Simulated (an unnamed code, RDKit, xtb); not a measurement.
# C6H10N2: which of the isomers drawn lies lowest?, part 2 of 2

A sample of isomers of C6H10N2 is drawn. Aim: find which of them has the lowest free energy at 298.15 K, then its properties. The sample is small against all isomers, and the most stable one of this formula need not be in it.

xtb, the unnamed code and PySCF; isolated molecules. Earlier steps stand in the parts before.

### 7 Harmonic analysis of the finalists

The lowest few in one piece go on as finalists. In this search the thermal terms come from GFN2-xTB at its own nearest minimum. The first, c524a:

Input file start.xyz:

```xyz
18
c524a
C     -0.856022    -1.216153    -1.743084
C     -0.032344    -0.093654    -1.098315
C      0.806154    -0.575304     0.049639
C      2.184667    -0.528278     0.204562
C      1.229184    -1.503884     1.968285
C      1.095494    -2.183208     3.291990
N      2.436677    -1.120494     1.430937
N      0.233689    -1.185369     1.150872
H     -1.525864    -0.826231    -2.536049
H     -0.197697    -1.986417    -2.194426
H     -1.477128    -1.716917    -0.974131
H     -0.723505     0.695576    -0.727987
H      0.623593     0.393210    -1.849811
H      2.984975    -0.133924    -0.430253
H      3.355261    -1.247412     1.855817
H      0.021743    -2.360264     3.481841
H      1.618681    -3.162788     3.316018
H      1.499446    -1.567248     4.123231
```

The run is started by

```console
$ xtb start.xyz --gfn 2 --ohess tight
```

Standard output, shortened:

```text
* xtb version 6.7.1
[...]
          :  # basis functions                  42          :
[...]
          :  # electrons                        44          :
[...]
          :  Hamiltonian                  GFN2-xTB          :
[...]
          :  net charge                          0          :
          :  unpaired electrons                  0          :
[...]
   *** convergence criteria satisfied after 11 iterations ***
[...]
   *** GEOMETRY OPTIMIZATION CONVERGED AFTER 23 ITERATIONS ***
[...]
   *** convergence criteria satisfied after 3 iterations ***
[...]
         ::                     SUMMARY                     ::
         :::::::::::::::::::::::::::::::::::::::::::::::::::::
         :: total energy             -23.805658814877 Eh    ::
         :: gradient norm              0.000144902641 Eh/a0 ::
         :: HOMO-LUMO gap              4.795765841144 eV    ::
         ::.................................................::
         :: SCC energy               -24.165713625290 Eh    ::
         :: -> isotropic ES            0.017565957843 Eh    ::
         :: -> anisotropic ES          0.006330840849 Eh    ::
         :: -> anisotropic XC          0.016129248013 Eh    ::
         :: -> dispersion             -0.012096271394 Eh    ::
         :: repulsion energy           0.360054810413 Eh    ::
         :: add. restraining           0.000000000000 Eh    ::
         :: total charge              -0.000000000000 e     ::
         :::::::::::::::::::::::::::::::::::::::::::::::::::::
[...]
        22        2.0000           -0.3645715              -9.9205 (HOMO)
        23                         -0.1883303              -5.1247 (LUMO)
[...]
molecular dipole:
                 x           y           z       tot (Debye)
 q only:        0.630      -0.184       0.284
   full:        1.277      -0.215       0.298       3.378
molecular quadrupole (traceless):
[...]
          | TOTAL ENERGY              -23.805658814880 Eh   |
          | TOTAL ENTHALPY            -23.644164357796 Eh   |
          | TOTAL FREE ENERGY         -23.687067963111 Eh   |
          | GRADIENT NORM               0.000144887769 Eh/α |
[...]
```

### 8 Thermal terms of the finalists

As xtb prints them, at 298.15 K, with its own treatment of low modes:

```
label           SMILES     spin  lowest mode (cm⁻¹)  zero-point (kcal/mol)  G − E (kcal/mol)
c524a  CCc1c[nH]c(C)n1  singlet                  26                   95.3              74.4
c750a     Cc1ncn(C)c1C  singlet                 67i                   94.7              74.4
c425a     CC(C)n1ccnc1  singlet                  46                   95.8              75.4
```

c750a keeps an imaginary mode, so the thermal terms were not taken at a true minimum.

### 9 The final energy

Single points at CCSD(T)/def2-SVP + MP2/def2-TZVPP - MP2/def2-SVP on the refined geometries decide the order.

c524a, CCSD(T)/def2-SVP:

Input file input.yaml:

```yaml
crystal:
  periodic: [false, false, false]
  atoms:
    - symbol: C
      position_ang: [-0.856022, -1.216153, -1.743084]
    - symbol: C
      position_ang: [-0.032344, -0.093654, -1.098315]
    - symbol: C
      position_ang: [0.806154, -0.575304, 0.049639]
    - symbol: C
      position_ang: [2.184667, -0.528278, 0.204562]
    - symbol: C
      position_ang: [1.229184, -1.503884, 1.968285]
    - symbol: C
      position_ang: [1.095494, -2.183208, 3.291990]
    - symbol: N
      position_ang: [2.436677, -1.120494, 1.430937]
    - symbol: "N"
      position_ang: [0.233689, -1.185369, 1.150872]
    - symbol: H
      position_ang: [-1.525864, -0.826231, -2.536049]
    - symbol: H
      position_ang: [-0.197697, -1.986417, -2.194426]
    - symbol: H
      position_ang: [-1.477128, -1.716917, -0.974131]
    - symbol: H
      position_ang: [-0.723505, 0.695576, -0.727987]
    - symbol: H
      position_ang: [0.623593, 0.393210, -1.849811]
    - symbol: H
      position_ang: [2.984975, -0.133924, -0.430253]
    - symbol: H
      position_ang: [3.355261, -1.247412, 1.855817]
    - symbol: H
      position_ang: [0.021743, -2.360264, 3.481841]
    - symbol: H
      position_ang: [1.618681, -3.162788, 3.316018]
    - symbol: H
      position_ang: [1.499446, -1.567248, 4.123231]
basis:
  gaussian: {orbitals: def2-SVP}
correlation: {method: ccsd_t, frozen_orbitals: {H: 0, C: 1, "N": 1}}
```

The run is started by

```console
$ dft run input.yaml --threads 4 --pin off --max-ram 7830MiB --events-out events.jsonl --progress --plain --runs-dir runs
```

Standard output, shortened:

```text
Warning: RAYON_NUM_THREADS=4 ignored (pool sized by the plan → 4); use --threads N
Functional definition: HF
  name "HF"
[...]
1690 factors; integrals over basis functions are off by at most 1.3e-3 eV
[...]
mean field -9297.60251175 eV, -341.6805901654 hartree, gradient 2.5e-6 eV, S^2 0.000000; 0 other end points of the search recorded, 0 dependent functions left out
8 core orbitals not correlated: weight in the atoms' cores, before any rotation towards them, 1.000 or more for the frozen orbitals, at most 0.000 for the correlated occupied ones
reference -9297.60251175 eV, -341.6805901654 hartree; 22, 22 occupied and 132, 132 virtual orbitals, 1690 factors
second order -31.37743425 eV of doubles, -0.00000000 eV of singles
cycle   1  -31.96480616 eV  change   -5.9e-1 eV  update   1.3e-1
[...]
cycle   9  -33.02547314 eV  change   -1.2e-5 eV  update   4.0e-5
perturbative correction -1.26167263 eV, -0.0463656141 hartree
Total energy: -9331.88965752 eV, -342.9406195318 hartree
```

Run time: 66 s. Hardware: 4 threads of Arm Neoverse V1, shared host; peak memory 1.9 GiB.

### 10 c524a at MP2/def2-TZVPP

Input file input.yaml:

```yaml
crystal:
  periodic: [false, false, false]
  atoms:
    - {symbol: C, position_ang: [-0.856022, -1.216153, -1.743084]}
    - {symbol: C, position_ang: [-0.032344, -0.093654, -1.098315]}
    - {symbol: C, position_ang: [0.806154, -0.575304, 0.049639]}
    - {symbol: C, position_ang: [2.184667, -0.528278, 0.204562]}
    - {symbol: C, position_ang: [1.229184, -1.503884, 1.968285]}
    - {symbol: C, position_ang: [1.095494, -2.183208, 3.291990]}
    - {symbol: "N", position_ang: [2.436677, -1.120494, 1.430937]}
    - {symbol: "N", position_ang: [0.233689, -1.185369, 1.150872]}
    - {symbol: H, position_ang: [-1.525864, -0.826231, -2.536049]}
    - {symbol: H, position_ang: [-0.197697, -1.986417, -2.194426]}
    - {symbol: H, position_ang: [-1.477128, -1.716917, -0.974131]}
    - {symbol: H, position_ang: [-0.723505, 0.695576, -0.727987]}
    - {symbol: H, position_ang: [0.623593, 0.393210, -1.849811]}
    - {symbol: H, position_ang: [2.984975, -0.133924, -0.430253]}
    - {symbol: H, position_ang: [3.355261, -1.247412, 1.855817]}
    - {symbol: H, position_ang: [0.021743, -2.360264, 3.481841]}
    - {symbol: H, position_ang: [1.618681, -3.162788, 3.316018]}
    - {symbol: H, position_ang: [1.499446, -1.567248, 4.123231]}
basis:
  gaussian: {orbitals: def2-TZVPP}
correlation: {method: mp2, frozen_orbitals: {H: 0, C: 1, "N": 1}}
```

The run is started by

```console
$ dft run input.yaml --threads 4 --pin off --max-ram 7830MiB --events-out events.jsonl --progress --plain --runs-dir runs
```

Standard output:

```text
Warning: RAYON_NUM_THREADS=4 ignored (pool sized by the plan → 4); use --threads N
[... 2 set-up lines as earlier in the session ...]
  exchange = exact_x
  correlation = 0
2315 factors; integrals over basis functions are off by at most 1.2e-3 eV
mean field evaluation 1: about -9301.4241 eV, gradient 4.6e1 eV
mean field evaluation 2: about -9301.8698 eV, gradient 4.6e1 eV
mean field evaluation 4: about -9307.6542 eV, gradient 7.5e0 eV
mean field evaluation 8: about -9307.8135 eV, gradient 4.3e-1 eV
mean field -9307.81450419 eV, -342.0558739656 hartree, gradient 1.7e-6 eV, S^2 0.000000; 0 other end points of the search recorded, 0 dependent functions left out
8 core orbitals not correlated: weight in the atoms' cores, before any rotation towards them, 1.000 or more for the frozen orbitals, at most 0.000 for the correlated occupied ones
reference -9307.81450419 eV, -342.0558739656 hartree; 22, 22 occupied and 358, 358 virtual orbitals, 2315 factors
second order -38.24956758 eV of doubles, -0.00000000 eV of singles
Total energy: -9346.06407177 eV, -343.4615196476 hartree
```

Wall time 14 s (4 threads of Arm Neoverse V1, shared host); peak memory 1.6 GiB.

### 11 c750a at CCSD(T)/def2-SVP

Input file input.yaml:

```yaml
crystal:
  periodic: [false, false, false]
  atoms:
    - {symbol: C, position_ang: [-0.721931, -3.193015, -0.270520]}
    - {symbol: C, position_ang: [-0.332136, -1.832569, 0.216793]}
    - {symbol: C, position_ang: [-0.610885, 0.193039, 0.893843]}
    - {symbol: C, position_ang: [1.776947, 0.918479, 1.276990]}
    - {symbol: C, position_ang: [0.947400, -1.330944, 0.460774]}
    - {symbol: C, position_ang: [2.307378, -1.929702, 0.332551]}
    - {symbol: N, position_ang: [-1.283684, -0.869417, 0.492441]}
    - {symbol: N, position_ang: [0.747298, -0.022851, 0.896254]}
    - {symbol: H, position_ang: [-1.287026, -3.127014, -1.223740]}
    - {symbol: H, position_ang: [0.160595, -3.840196, -0.439358]}
    - {symbol: H, position_ang: [-1.386107, -3.701272, 0.459413]}
    - {symbol: H, position_ang: [-1.038715, 1.158324, 1.199632]}
    - {symbol: H, position_ang: [2.472229, 1.120603, 0.435663]}
    - {symbol: H, position_ang: [1.303232, 1.873031, 1.573404]}
    - {symbol: H, position_ang: [2.372061, 0.543020, 2.135516]}
    - {symbol: H, position_ang: [2.949818, -1.378696, -0.389022]}
    - {symbol: H, position_ang: [2.228700, -2.972225, -0.028493]}
    - {symbol: H, position_ang: [2.854838, -1.956506, 1.300318]}
basis:
  gaussian: {orbitals: def2-SVP}
correlation: {method: ccsd_t, frozen_orbitals: {H: 0, C: 1, "N": 1}}
total_charge: 0
```

The run is started by

```console
$ dft run input.yaml --threads 4 --pin off --max-ram 7830MiB --events-out events.jsonl --progress --plain --runs-dir runs
```

Standard output, shortened:

```text
Warning: RAYON_NUM_THREADS=4 ignored (pool sized by the plan → 4); use --threads N
[... 2 set-up lines as earlier in the session ...]
[...]
1694 factors; integrals over basis functions are off by at most 1.2e-3 eV
[...]
mean field -9297.36549010 eV, -341.6718797805 hartree, gradient 1.2e-6 eV, S^2 0.000000; 0 other end points of the search recorded, 0 dependent functions left out
8 core orbitals not correlated: weight in the atoms' cores, before any rotation towards them, 1.000 or more for the frozen orbitals, at most 0.000 for the correlated occupied ones
reference -9297.36549010 eV, -341.6718797805 hartree; 22, 22 occupied and 132, 132 virtual orbitals, 1694 factors
second order -31.42764341 eV of doubles, -0.00000000 eV of singles
cycle   1  -31.96962937 eV  change   -5.4e-1 eV  update   1.3e-1
[...]
cycle   9  -33.05591376 eV  change   -1.1e-6 eV  update   3.9e-5
perturbative correction -1.27682185 eV, -0.0469223374 hartree
Total energy: -9331.69822570 eV, -342.9335845424 hartree
```

Run time: 65 s. Hardware: 4 threads of Arm Neoverse V1, shared host; peak memory 1.9 GiB.

### 12 Free energies and the winner

Energies in kcal/mol from c524a; G adds the thermal terms to the CCSD(T)/def2-SVP + MP2/def2-TZVPP - MP2/def2-SVP energy. The columns left of the relaxed level are at the tight-binding geometries.

```
label           SMILES     spin  GFN2-xTB  HF/STO-3G  r2SCAN-D4/def2-SVP  PBE-D3(BJ)/def2-SVP  HF/def2-SVP  MP2/def2-SVP  CCSD(T)/def2-SVP + MP2/def2-TZVPP - MP2/def2-SVP    G  share at equilibrium     T1
c524a  CCc1c[nH]c(C)n1  singlet       0.0        0.0                 0.0                  0.0          0.0           0.0                                               0.0  0.0               100.0 %  0.011
c750a     Cc1ncn(C)c1C  singlet      -4.0        0.6                 4.1                  3.8          5.5           4.3                                               4.7  4.7               < 0.1 %  0.011
c425a     CC(C)n1ccnc1  singlet       0.3        5.7                 8.6                  8.8          9.4           7.4                                               7.1  8.1               < 0.1 %  0.011
```

Lowest found: c524a, `CCc1c[nH]c(C)n1`, a singlet. Some bond lengths: C1–C2 1.534 Å, C2–C3 1.501 Å, C3–C4 1.388 Å, C5–C6 1.494 Å, C4–N7 1.385 Å, C5–N7 1.376 Å, C3–N8 1.383 Å, C5–N8 1.327 Å, C1–H9 1.109 Å, C1–H10 1.109 Å, C1–H11 1.108 Å, C2–H12 1.113 Å, C2–H13 1.110 Å, C4–H14 1.095 Å, N7–H15 1.020 Å, C6–H16 1.105 Å. Some angles: C1–C2–C3 112.7°, C2–C3–C4 129.0°, C2–C3–N8 121.3°, C4–C3–N8 109.7°, C3–C4–N7 105.4°, C6–C5–N7 123.5°, C6–C5–N8 126.0°, N7–C5–N8 110.5°, C4–N7–C5 107.8°, C3–N8–C5 106.6°.

```xyz
18

C    -0.8560   -1.2162   -1.7431
C    -0.0323   -0.0937   -1.0983
C     0.8062   -0.5753    0.0496
C     2.1847   -0.5283    0.2046
C     1.2292   -1.5039    1.9683
C     1.0955   -2.1832    3.2920
N     2.4367   -1.1205    1.4309
N     0.2337   -1.1854    1.1509
H    -1.5259   -0.8262   -2.5360
H    -0.1977   -1.9864   -2.1944
H    -1.4771   -1.7169   -0.9741
H    -0.7235    0.6956   -0.7280
H     0.6236    0.3932   -1.8498
H     2.9850   -0.1339   -0.4303
H     3.3553   -1.2474    1.8558
H     0.0217   -2.3603    3.4818
H     1.6187   -3.1628    3.3160
H     1.4994   -1.5672    4.1232
```

### 13 Outcome

The summary covers parts 1 to 2.

| quantity | value |
| --- | --- |
| lowest structure found | CCc1c[nH]c(C)n1, singlet |
| next finalist | Cc1ncn(C)c1C, singlet, 4.7 kcal/mol higher in G |
| share at equilibrium, among the finalists | 100.0 % |
| funnel | 40 starts, 39 minima at GFN2-xTB, 7 screening runs, 3 relaxed, 3 ranked |

**Reading.** The search ends on `CCc1c[nH]c(C)n1`. The margin of 4.7 kcal/mol over the next finalist is beyond the usual error of the last level; it says nothing of structures that weren't ranked. HF/STO-3G, r2SCAN-D4/def2-SVP, PBE-D3(BJ)/def2-SVP, HF/def2-SVP and MP2/def2-SVP already put its bonding pattern lowest among the structures in one piece; GFN2-xTB favours the singlet Cc1ncn(C)c1C. Lowest found is not proven lowest: the search is finite, and each finalist counts with one conformer. Only 14 drawn patterns were tried, so whole families of isomers are missing, and the result ranks this sample alone. The lowest isomer need not be the one that is made and kept in a bottle, which depends on barriers.
